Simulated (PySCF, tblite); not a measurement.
# CBrClF2: changes of charge, electronic excitations

Wanted: changes of charge, electronic excitations for CBrClF2 (`FC(F)(Cl)Br`).

Programs: tblite 0.8.0 and PySCF 2.14.0, with routines of our own; each step states its level. All values are computed. Atoms count from 0.

## 1. The system as given

5 atoms, charge 0, multiplicity 1; geometry from: start built from the parent or by distance geometry.

## 2. Relaxing the molecule with GFN2-xTB

What the job is given:

```
{"job": {"kind": "relax", "xc": "GFN2-xTB", "basis": "xTB"}, "charge": 0, "multiplicity": 1}
F     -0.281600    -0.999800    -1.015100
C     -0.060100    -0.111300    -0.002800
F     -0.324000    -0.704400     1.238300
Cl    -1.100700     1.325100    -0.215300
Br     1.783600     0.496100    -0.039500
```

Started as:

```bash
$ OMP_NUM_THREADS=1 python redox_run.py task.json out
```

This one command runs all jobs of the session in turn.

Log:

```text
step      E/eV     max force
  0    -550.02104    2.327
  1    -550.12848    1.283
  2    -550.16654    0.924
  3    -550.17702    0.471
  4    -550.18637    0.206
  5    -550.18817    0.156
  6    -550.18999    0.115
  7    -550.19120    0.103
  8    -550.19189    0.089
  9    -550.19229    0.074
 10    -550.19251    0.037
 11    -550.19258    0.017
 12    -550.19259    0.009
```

Along the way:

| step | energy from step 0 (eV) | largest force (eV/Å) |
| --- | --- | --- |
| 0 | 0.0000 | 2.3274 |
| 1 | -0.1074 | 1.2833 |
| 2 | -0.1455 | 0.9236 |
| 3 | -0.1560 | 0.4711 |
| 4 | -0.1653 | 0.2064 |
| 5 | -0.1671 | 0.1560 |
| 6 | -0.1689 | 0.1153 |
| 7 | -0.1702 | 0.1034 |
| 8 | -0.1708 | 0.0891 |
| 9 | -0.1712 | 0.0741 |
| 10 | -0.1715 | 0.0369 |
| 11 | -0.1715 | 0.0173 |
| 12 | -0.1716 | 0.0088 |

Distances of close pairs at the start and the end, largest changes first:

| bond | before (Å) | after (Å) | change (Å) |
| --- | --- | --- | --- |
| C1–F2 | 1.401 | 1.325 | -0.075 |
| F0–C1 | 1.365 | 1.325 | -0.040 |
| C1–Cl3 | 1.786 | 1.777 | -0.009 |
| C1–Br4 | 1.942 | 1.945 | +0.004 |

The final coordinates are the input of the step that follows.

## 3. Vibrational analysis with GFN2-xTB

What the job is given:

```
{"job": {"kind": "ir", "xc": "GFN2-xTB", "basis": "xTB"}, "charge": 0, "multiplicity": 1}
F     -0.266621    -0.974517    -0.958208
C     -0.063081    -0.085478     0.003552
F     -0.308741    -0.682210     1.161342
Cl    -1.152158     1.302439    -0.208693
Br     1.807846     0.445471    -0.032364
```

Log:

```text
mode    cm-1     km/mol
  1     184.9      0.83
  2     263.5      0.42
  3     283.4     36.45
  4     353.1      3.10
  5     394.5     24.41
  6     566.9     10.46
  7     690.7     83.08
  8    1030.6    223.15
  9    1086.4    208.12
ZPE 29.034  H(298)-E 45.569  G(298)-E -51.358 kJ/mol  S 325.09 J/(mol K)
```

The strongest bands and the atoms that carry them (share of the mass-weighted mode):

| cm⁻¹ | km/mol | atoms |
| --- | --- | --- |
| 185 | 0.8 | Cl3 53 %, Br4 26 % |
| 283 | 36.5 | Br4 39 %, F2 28 %, F0 27 % |
| 353 | 3.1 | F0 33 %, F2 33 %, C1 19 %, Cl3 13 % |
| 394 | 24.4 | Cl3 51 %, F2 24 %, F0 24 % |
| 567 | 10.5 | F0 33 %, F2 33 %, C1 27 % |
| 691 | 83.1 | C1 88 % |
| 1031 | 223.2 | C1 60 %, F2 20 %, F0 20 % |
| 1086 | 208.1 | C1 70 %, F0 15 %, F2 15 % |

## 4. Optimising the geometry at PBE0-D3(BJ)/def2-SVP

What the job is given:

```
{"job": {"xc": "PBE0", "basis": "def2-SVP", "d3": "d3bj", "grid": 1, "kind": "geom"}, "charge": 0, "multiplicity": 1}
F     -0.266621    -0.974517    -0.958208
C     -0.063081    -0.085478     0.003552
F     -0.308741    -0.682210     1.161342
Cl    -1.152158     1.302439    -0.208693
Br     1.807846     0.445471    -0.032364
```

Log:

```text
step   0  E = -3270.81783634  max force = 0.007148
step   1  E = -3270.81560651  max force = 0.012152
step   2  E = -3270.81760554  max force = 0.007684
step   3  E = -3270.81808896  max force = 0.003604
step   4  E = -3270.81813639  max force = 0.000716
step   5  E = -3270.81813816  max force = 0.000348
optimisation converged
```

Run time: 19 s. Hardware: 1 thread of Arm Neoverse V1, shared host.

Step by step: (the energy doesn't fall at every step)

| step | energy from step 0 (eV) | largest force component (eV/Å) |
| --- | --- | --- |
| 0 | 0.0000 | 0.3676 |
| 1 | 0.0607 | 0.6249 |
| 2 | 0.0063 | 0.3951 |
| 3 | -0.0069 | 0.1853 |
| 4 | -0.0082 | 0.0368 |
| 5 | -0.0082 | 0.0179 |

Distances of close pairs at the start and the end, largest changes first:

| bond | before (Å) | after (Å) | change (Å) |
| --- | --- | --- | --- |
| C1–Cl3 | 1.777 | 1.762 | -0.015 |
| C1–Br4 | 1.945 | 1.938 | -0.007 |
| F0–C1 | 1.325 | 1.321 | -0.005 |
| C1–F2 | 1.325 | 1.321 | -0.005 |

The end geometry stands in the next job.

| at the end point | value |
| --- | --- |
| point group (found at 0.08 Å tolerance) | Cs |
| rotational constants (GHz, main isotopes) | 3.864, 1.697, 1.480 |
| dipole moment (D) | 0.34 |

## 5. Harmonic vibrations (CBrClF₂): PBE0-D3(BJ)/def2-SVP

What the job is given:

```
{"job": {"xc": "PBE0", "basis": "def2-SVP", "d3": "d3bj", "grid": 2, "kind": "hessian"}, "charge": 0, "multiplicity": 1}
F     -0.720168     0.189441    -1.175283
C     -0.063806     0.088051    -0.033800
F     -0.649351     0.872061     0.853532
Cl     1.605016     0.604259    -0.265455
Br    -0.152889    -1.745944     0.585882
```

Log:

```text
coarse grid: 29432 points
cycle   1  E = -3270.6598320408  dE = -2.627e-01  |g| = 8.775e-01  |ddm| = 2.451e+00
cycle   2  E = -3270.3721492137  dE =  2.877e-01  |g| = 1.530e+00  |ddm| = 1.709e+00
cycle   3  E = -3270.8175759519  dE = -4.454e-01  |g| = 5.551e-02  |ddm| = 1.118e+00
cycle   4  E = -3270.8177348267  dE = -1.589e-04  |g| = 4.224e-02  |ddm| = 8.800e-02
cycle   5  E = -3270.8181290981  dE = -3.943e-04  |g| = 6.895e-03  |ddm| = 4.705e-02
cycle   6  E = -3270.8181379002  dE = -8.802e-06  |g| = 9.958e-04  |ddm| = 6.610e-03
final grid: 59240 points
cycle   7  E = -3270.8181564623  dE = -4.092e-08  |g| = 9.595e-04  |ddm| = 2.621e-03
cycle   8  E = -3270.8181564453  dE =  1.702e-08  |g| = 1.050e-03  |ddm| = 2.497e-03
cycle   9  E = -3270.8181566857  dE = -2.404e-07  |g| = 1.265e-04  |ddm| = 1.212e-03
cycle  10  E = -3270.8181566886  dE = -2.887e-09  |g| = 1.552e-05  |ddm| = 1.038e-04
cycle  11  E = -3270.8181566887  dE = -4.911e-11  |g| = 3.702e-06  |ddm| = 1.631e-05
converged SCF energy = -3270.8181566887

mode    cm-1
  1     219.5
  2     299.2
  3     341.0
  4     417.6
  5     451.8
  6     667.7
  7     883.3
  8    1163.5
  9    1251.6
ZPE 34.065  H(298)-E 49.481  G(298)-E -45.310 kJ/mol  S 317.93 J/(mol K)
```

Run time: 60 s. Hardware: 1 thread of Arm Neoverse V1, shared host; peak memory 1.2 GiB.

Zero-point energy 34.06 kJ/mol (xTB gave 29.03).

## 6. Single point (CBrClF2): wB97X-D3(BJ)/ma-def2-TZVP

Geometry: PBE0-D3(BJ)/def2-SVP.

What the job is given:

```
{"job": {"kind": "sp", "xc": "wB97X", "basis": "ma-def2-TZVP", "d3": "d3bj", "grid": 2}, "charge": 0, "multiplicity": 1}
F     -0.720168     0.189441    -1.175283
C     -0.063806     0.088051    -0.033800
F     -0.649351     0.872061     0.853532
Cl     1.605016     0.604259    -0.265455
Br    -0.152889    -1.745944     0.585882
```

Log:

```text
coarse grid: 29432 points
cycle   1  E = -3271.9740422443  dE = -1.203e-01  |g| = 1.040e+00  |ddm| = 1.867e+00
cycle   2  E = -3271.8938734106  dE =  8.017e-02  |g| = 1.345e+00  |ddm| = 1.162e+00
cycle   3  E = -3272.1981191234  dE = -3.042e-01  |g| = 7.088e-02  |ddm| = 6.027e-01
cycle   4  E = -3272.1987706155  dE = -6.515e-04  |g| = 3.234e-02  |ddm| = 5.899e-02
cycle   5  E = -3272.1989350189  dE = -1.644e-04  |g| = 6.543e-03  |ddm| = 2.495e-02
cycle   6  E = -3272.1989515311  dE = -1.651e-05  |g| = 2.714e-03  |ddm| = 1.043e-02
cycle   7  E = -3272.1989542374  dE = -2.706e-06  |g| = 9.426e-04  |ddm| = 4.306e-03
final grid: 59240 points
cycle   8  E = -3272.1989643474  dE = -1.907e-07  |g| = 7.932e-04  |ddm| = 1.547e-03
cycle   9  E = -3272.1989643764  dE = -2.897e-08  |g| = 7.771e-04  |ddm| = 8.666e-04
cycle  10  E = -3272.1989644592  dE = -8.279e-08  |g| = 5.112e-05  |ddm| = 3.772e-04
cycle  11  E = -3272.1989644616  dE = -2.351e-09  |g| = 3.254e-05  |ddm| = 1.550e-04
converged SCF energy = -3272.1989644616
```

It took 12 s on 1 thread of Arm Neoverse V1, shared host; peak memory 0.69 GiB.

## 7. Single point (CBrClF2+ (doublet)): wB97X-D3(BJ)/ma-def2-TZVP

Geometry: PBE0-D3(BJ)/def2-SVP, that of another charge or spin state.

What the job is given:

```
{"job": {"kind": "sp", "xc": "wB97X", "basis": "ma-def2-TZVP", "d3": "d3bj", "grid": 2}, "charge": 1, "multiplicity": 2}
F     -0.720168     0.189441    -1.175283
C     -0.063806     0.088051    -0.033800
F     -0.649351     0.872061     0.853532
Cl     1.605016     0.604259    -0.265455
Br    -0.152889    -1.745944     0.585882
```

Log:

```text
final grid: 59240 points
cycle   1  E = -3271.7745279315  dE = -1.246e-10  |g| = 1.041e-05  |ddm| = 1.741e-05
converged SCF energy = -3271.7745279315
```

Wall time 47 s (1 thread of Arm Neoverse V1, shared host); peak memory 0.76 GiB.

## 8. Relaxing the molecule with GFN2-xTB

This step treats CBrClF₂+ (doublet), labelled `FC(F)(Cl)[Br+]` (the label fixes atoms and charge, not where charge and spin sit).

What the job is given:

```
{"job": {"kind": "relax", "xc": "GFN2-xTB", "basis": "xTB"}, "charge": 1, "multiplicity": 2}
F     -0.703900     0.183300    -1.180600
C     -0.074500     0.096700    -0.056800
F     -0.631900     0.864400     0.856700
Cl     1.602500     0.618900    -0.286100
Br    -0.156100    -1.749800     0.597200
```

Log:

```text
step      E/eV     max force
  0    -533.84684    1.672
  1    -533.90209    0.911
  2    -533.96141    0.750
  3    -533.98506    0.477
  4    -534.00140    0.550
  5    -534.01701    0.499
  6    -534.02896    0.316
  7    -534.03271    0.196
  8    -534.03410    0.137
  9    -534.03533    0.153
 10    -534.03636    0.119
 11    -534.03712    0.111
 12    -534.03807    0.145
 13    -534.04023    0.278
 14    -534.04477    0.602
 15    -534.04960    0.626
 16    -534.05931    0.203
 17    -534.06136    0.093
 18    -534.06189    0.095
 19    -534.06219    0.060
 20    -534.06233    0.040
 21    -534.06241    0.012
 22    -534.06242    0.010
 23    -534.06243    0.010
```

Along the way:

| step | energy from step 0 (eV) | largest force (eV/Å) |
| --- | --- | --- |
| 0 | 0.0000 | 1.6716 |
| 1 | -0.0553 | 0.9114 |
| 2 | -0.1146 | 0.7501 |
| 3 | -0.1382 | 0.4775 |
| 4 | -0.1546 | 0.5502 |
| 5 | -0.1702 | 0.4986 |
| 6 | -0.1821 | 0.3159 |
| 7 | -0.1859 | 0.1963 |
| 8 | -0.1873 | 0.1373 |
| 9 | -0.1885 | 0.1534 |
| 10 | -0.1895 | 0.1185 |
| 11 | -0.1903 | 0.1111 |
| 12 | -0.1912 | 0.1446 |
| 13 | -0.1934 | 0.2779 |
| 14 | -0.1979 | 0.6021 |
| 15 | -0.2028 | 0.6256 |
| 16 | -0.2125 | 0.2035 |
| 17 | -0.2145 | 0.0931 |
| 18 | -0.2150 | 0.0948 |
| 19 | -0.2153 | 0.0601 |
| 20 | -0.2155 | 0.0400 |
| 21 | -0.2156 | 0.0116 |
| 22 | -0.2156 | 0.0103 |
| 23 | -0.2156 | 0.0097 |

Close pairs (by a distance rule), those that changed most:

| bond | before (Å) | after (Å) | change (Å) |
| --- | --- | --- | --- |
| C1–Br4 | 1.961 | 2.074 | +0.114 |
| C1–Cl3 | 1.771 | 1.808 | +0.037 |
| C1–F2 | 1.317 | 1.283 | -0.034 |
| F0–C1 | 1.291 | 1.283 | -0.008 |

The end geometry stands in the next job.

## 9. Vibrational analysis with GFN2-xTB

What the job is given:

```
{"job": {"kind": "ir", "xc": "GFN2-xTB", "basis": "xTB"}, "charge": 1, "multiplicity": 2}
F     -0.778200     0.239855    -1.194895
C     -0.153979     0.196724    -0.074313
F     -0.701728     0.925851     0.828792
Cl     1.635850     0.411556    -0.215645
Br     0.034104    -1.760413     0.586567
```

Log:

```text
mode    cm-1     km/mol
  1     138.2      2.19
  2     212.5     20.94
  3     223.8      0.75
  4     324.5      3.46
  5     375.4     18.42
  6     511.2     24.86
  7     581.8     18.11
  8    1130.3    274.80
  9    1287.1    246.29
ZPE 28.620  H(298)-E 46.083  G(298)-E -54.705 kJ/mol  S 338.04 J/(mol K)
```

Which atoms move in the most intense modes:

| cm⁻¹ | km/mol | atoms |
| --- | --- | --- |
| 138 | 2.2 | Cl3 53 %, Br4 36 % |
| 212 | 20.9 | Br4 30 %, F0 26 %, F2 22 %, C1 13 % |
| 324 | 3.5 | F2 34 %, F0 34 %, C1 18 %, Cl3 12 % |
| 375 | 18.4 | Cl3 51 %, F0 24 %, F2 24 % |
| 511 | 24.9 | C1 71 %, F2 13 %, F0 13 % |
| 582 | 18.1 | C1 37 %, F0 27 %, F2 27 % |
| 1130 | 274.8 | C1 55 %, F2 23 %, F0 23 % |
| 1287 | 246.3 | C1 69 %, F0 16 %, F2 16 % |

## 10. Geometry optimisation at PBE0-D3(BJ)/def2-SVP

This step treats CBrClF₂+ (doublet), labelled `FC(F)(Cl)[Br+]` (the label fixes atoms and charge, not where charge and spin sit).

What the job is given:

```
{"job": {"xc": "PBE0", "basis": "def2-SVP", "d3": "d3bj", "grid": 1, "kind": "geom"}, "charge": 1, "multiplicity": 2}
F     -0.778200     0.239855    -1.194895
C     -0.153979     0.196724    -0.074313
F     -0.701728     0.925851     0.828792
Cl     1.635850     0.411556    -0.215645
Br     0.034104    -1.760413     0.586567
```

Log:

```text
step   0  E = -3270.41550642  max force = 0.018454
step   1  E = -3270.41005304  max force = 0.025856
step   2  E = -3270.41596501  max force = 0.008452
step   3  E = -3270.41688147  max force = 0.003424
step   4  E = -3270.41701854  max force = 0.002134
step   5  E = -3270.41702922  max force = 0.000850
step   6  E = -3270.41703213  max force = 0.000493
step   7  E = -3270.41703347  max force = 0.000209
optimisation converged
```

It took 44 s on 1 thread of Arm Neoverse V1, shared host.

Along the way: (the energy doesn't fall at every step)

| step | energy from step 0 (eV) | largest force component (eV/Å) |
| --- | --- | --- |
| 0 | 0.0000 | 0.9489 |
| 1 | 0.1484 | 1.3296 |
| 2 | -0.0125 | 0.4346 |
| 3 | -0.0374 | 0.1761 |
| 4 | -0.0411 | 0.1097 |
| 5 | -0.0414 | 0.0437 |
| 6 | -0.0415 | 0.0254 |
| 7 | -0.0416 | 0.0107 |

Close pairs (by a distance rule), those that changed most:

| bond | before (Å) | after (Å) | change (Å) |
| --- | --- | --- | --- |
| C1–Br4 | 2.074 | 2.013 | -0.061 |
| C1–Cl3 | 1.808 | 1.773 | -0.036 |
| F0–C1 | 1.283 | 1.281 | -0.003 |
| C1–F2 | 1.283 | 1.281 | -0.003 |

The final coordinates are the input of the step that follows.

| at the end point | value |
| --- | --- |
| point group (found at 0.08 Å tolerance) | Cs |
| rotational constants (GHz, main isotopes) | 3.495, 1.918, 1.573 |
| ⟨S²⟩ | 0.754 |

## 11. Harmonic vibrations (CBrClF2+ (doublet), FC(F)(Cl)[Br+]): PBE0-D3(BJ)/def2-SVP

What the job is given:

```
{"job": {"xc": "PBE0", "basis": "def2-SVP", "d3": "d3bj", "grid": 2, "kind": "hessian"}, "charge": 1, "multiplicity": 2}
F      0.723794     0.215648    -1.229461
C      0.223549     0.111990    -0.055010
F      0.757906     0.910316     0.792249
Cl     0.109261    -1.561326     0.518875
Br    -1.776970     0.336235    -0.095999
```

Log:

```text
coarse grid: 29432 points
cycle   1  E = -3270.2324093344  dE =  2.461e-01  |g| = 6.589e-01  |ddm| = 1.844e+00
cycle   2  E = -3269.9401402558  dE =  2.923e-01  |g| = 1.135e+00  |ddm| = 1.284e+00
cycle   3  E = -3270.4161622804  dE = -4.760e-01  |g| = 5.186e-02  |ddm| = 7.937e-01
cycle   4  E = -3270.4168222280  dE = -6.599e-04  |g| = 2.572e-02  |ddm| = 7.725e-02
cycle   5  E = -3270.4169770030  dE = -1.548e-04  |g| = 8.925e-03  |ddm| = 3.229e-02
cycle   6  E = -3270.4170197595  dE = -4.276e-05  |g| = 3.919e-03  |ddm| = 1.758e-02
cycle   7  E = -3270.4170312597  dE = -1.150e-05  |g| = 8.942e-04  |ddm| = 6.400e-03
cycle   8  E = -3270.4170327056  dE = -1.446e-06  |g| = 7.768e-04  |ddm| = 3.479e-03
final grid: 59240 points
cycle   9  E = -3270.4170371474  dE = -2.204e-08  |g| = 1.008e-03  |ddm| = 2.492e-03
cycle  10  E = -3270.4170362327  dE =  9.146e-07  |g| = 1.696e-03  |ddm| = 3.551e-03
cycle  11  E = -3270.4170378477  dE = -1.615e-06  |g| = 1.353e-04  |ddm| = 2.164e-03
cycle  12  E = -3270.4170378646  dE = -1.691e-08  |g| = 1.111e-04  |ddm| = 3.249e-04
cycle  13  E = -3270.4170378838  dE = -1.918e-08  |g| = 1.868e-05  |ddm| = 5.400e-04
cycle  14  E = -3270.4170378840  dE = -1.587e-10  |g| = 4.990e-06  |ddm| = 2.722e-05
cycle  15  E = -3270.4170378840  dE = -1.228e-11  |g| = 1.021e-06  |ddm| = 8.012e-06
converged SCF energy = -3270.4170378840

mode    cm-1
  1     194.1
  2     257.3
  3     278.4
  4     396.6
  5     448.6
  6     653.4
  7     705.7
  8    1238.0
  9    1423.7
ZPE 33.471  H(298)-E 49.521  G(298)-E -48.188 kJ/mol  S 327.72 J/(mol K)
```

It took 2.5 min on 1 thread of Arm Neoverse V1, shared host; peak memory 1.4 GiB.

Zero-point energy 33.47 kJ/mol (xTB gave 28.62).

## 12. Single point (CBrClF2): wB97X-D3(BJ)/ma-def2-TZVP

Geometry: PBE0-D3(BJ)/def2-SVP, that of another charge or spin state.

What the job is given:

```
{"job": {"kind": "sp", "xc": "wB97X", "basis": "ma-def2-TZVP", "d3": "d3bj", "grid": 2}, "charge": 0, "multiplicity": 1}
F      0.723794     0.215648    -1.229461
C      0.223549     0.111990    -0.055010
F      0.757906     0.910316     0.792249
Cl     0.109261    -1.561326     0.518875
Br    -1.776970     0.336235    -0.095999
```

Log:

```text
coarse grid: 29432 points
cycle   1  E = -3271.9485410790  dE =  8.144e-05  |g| = 1.026e+00  |ddm| = 1.900e+00
cycle   2  E = -3271.8754734120  dE =  7.307e-02  |g| = 1.311e+00  |ddm| = 1.224e+00
cycle   3  E = -3272.1761185730  dE = -3.006e-01  |g| = 7.186e-02  |ddm| = 6.350e-01
cycle   4  E = -3272.1767627039  dE = -6.441e-04  |g| = 3.192e-02  |ddm| = 5.919e-02
cycle   5  E = -3272.1769243867  dE = -1.617e-04  |g| = 6.021e-03  |ddm| = 2.698e-02
cycle   6  E = -3272.1769401887  dE = -1.580e-05  |g| = 2.070e-03  |ddm| = 1.149e-02
cycle   7  E = -3272.1769423045  dE = -2.116e-06  |g| = 9.702e-04  |ddm| = 4.548e-03
final grid: 59240 points
cycle   8  E = -3272.1769664632  dE = -1.928e-07  |g| = 8.598e-04  |ddm| = 1.598e-03
cycle   9  E = -3272.1769664985  dE = -3.536e-08  |g| = 8.693e-04  |ddm| = 1.030e-03
cycle  10  E = -3272.1769666141  dE = -1.156e-07  |g| = 5.797e-05  |ddm| = 4.533e-04
cycle  11  E = -3272.1769666198  dE = -5.616e-09  |g| = 1.356e-05  |ddm| = 3.064e-04
converged SCF energy = -3272.1769666198
```

Wall time 9.4 s (1 thread of Arm Neoverse V1, shared host); peak memory 0.71 GiB.

## 13. Single point (CBrClF2+ (doublet), FC(F)(Cl)[Br+]): wB97X-D3(BJ)/ma-def2-TZVP

Geometry: PBE0-D3(BJ)/def2-SVP.

What the job is given:

```
{"job": {"kind": "sp", "xc": "wB97X", "basis": "ma-def2-TZVP", "d3": "d3bj", "grid": 2}, "charge": 1, "multiplicity": 2}
F      0.723794     0.215648    -1.229461
C      0.223549     0.111990    -0.055010
F      0.757906     0.910316     0.792249
Cl     0.109261    -1.561326     0.518875
Br    -1.776970     0.336235    -0.095999
```

Log:

```text
final grid: 59240 points
cycle   1  E = -3271.7796020147  dE = -2.795e-02  |g| = 1.744e-01  |ddm| = 4.407e-01
cycle   2  E = -3271.7826255204  dE = -3.024e-03  |g| = 1.615e-01  |ddm| = 2.265e-01
cycle   3  E = -3271.7883785161  dE = -5.753e-03  |g| = 1.582e-02  |ddm| = 8.174e-02
cycle   4  E = -3271.7884759031  dE = -9.739e-05  |g| = 6.402e-03  |ddm| = 1.172e-02
cycle   5  E = -3271.7885132857  dE = -3.738e-05  |g| = 2.886e-03  |ddm| = 7.712e-03
cycle   6  E = -3271.7885330850  dE = -1.980e-05  |g| = 1.492e-03  |ddm| = 6.813e-03
cycle   7  E = -3271.7885434829  dE = -1.040e-05  |g| = 1.022e-03  |ddm| = 5.811e-03
cycle   8  E = -3271.7885481303  dE = -4.647e-06  |g| = 4.089e-04  |ddm| = 5.166e-03
cycle   9  E = -3271.7885489396  dE = -8.093e-07  |g| = 1.807e-04  |ddm| = 2.392e-03
cycle  10  E = -3271.7885490500  dE = -1.104e-07  |g| = 1.317e-04  |ddm| = 5.152e-04
cycle  11  E = -3271.7885491333  dE = -8.327e-08  |g| = 6.927e-05  |ddm| = 6.809e-04
cycle  12  E = -3271.7885491590  dE = -2.576e-08  |g| = 3.877e-05  |ddm| = 3.238e-04
cycle  13  E = -3271.7885491688  dE = -9.768e-09  |g| = 1.737e-05  |ddm| = 2.359e-04
converged SCF energy = -3271.7885491688
```

It took 20 s on 1 thread of Arm Neoverse V1, shared host; peak memory 0.76 GiB.

## 14. Changes of charge: wB97X-D3(BJ)/ma-def2-TZVP

This step combines the energies above: geometries from PBE0-D3(BJ)/def2-SVP, zero-point and thermal terms from PBE0-D3(BJ)/def2-SVP.

What the job is given:

```
{"job": {"kind": "rx", "dirs": [1], "geom": {"xc": "PBE0", "basis": "def2-SVP", "d3": "d3bj", "grid": 1}, "hess": 1, "level": {"xc": "wB97X", "basis": "ma-def2-TZVP", "d3": "d3bj"}}, "charge": 0, "multiplicity": 1}
F     -0.720168     0.189441    -1.175283
C     -0.063806     0.088051    -0.033800
F     -0.649351     0.872061     0.853532
Cl     1.605016     0.604259    -0.265455
Br    -0.152889    -1.745944     0.585882
```

Output (the driver's rows laid out field by field):

```text
ionisation and electron attachment, wB97X-D3(BJ)/ma-def2-TZVP // PBE0-D3(BJ)/def2-SVP

row 1
  change                  oxidation
  charge                  1
  multiplicity            2
  vertical_ev             11.5495
  vertical_s2             0.756
  formula                 CBrClF2
  smiles                  FC(F)(Cl)[Br+]
  kept                    yes
  pieces                  1
  point_group             Cs
  adiabatic_electronic_ev 11.168
  adiabatic_ev            11.1618
  free_energy_ev          11.1381
  s2                      0.756
  bonds_moved             1 4 1.938 2.013; 1 2 1.321 1.281; 0 1 1.321 1.281; 1 3 1.762 1.773
  spin_on                 4 Br 0.723; 3 Cl 0.299
  charge_moved            4 Br 0.498; 3 Cl 0.256; 2 F 0.085; 0 F 0.085
  vertical_back_ev        10.5694
  relaxation_parent_ev    0.5986
  relaxation_ion_ev       0.3815
  reorganisation_ev       0.9801
```

Hardware: 1 thread of Arm Neoverse V1, shared host; peak memory 0.76 GiB.

Energy taken up on oxidation, or given off on reduction (eV; adiabatic with zero-point energy):

| change | product | vertical | adiabatic | free energy | reorganisation | ⟨S²⟩ |
| --- | --- | --- | --- | --- | --- | --- |
| oxidation (multiplicity 2) | FC(F)(Cl)[Br+] | 11.55 | 11.16 | 11.14 | 0.98 | 0.76 |

On oxidation to multiplicity 2 charge changes most on Br4 (+0.50 e), Cl3 (+0.26 e), F2 (+0.09 e); the spin sits on Br4 (0.72), Cl3 (0.30); the bond C1–Br4 goes from 1.938 to 2.013 Å.

[end of part 1 of 2]
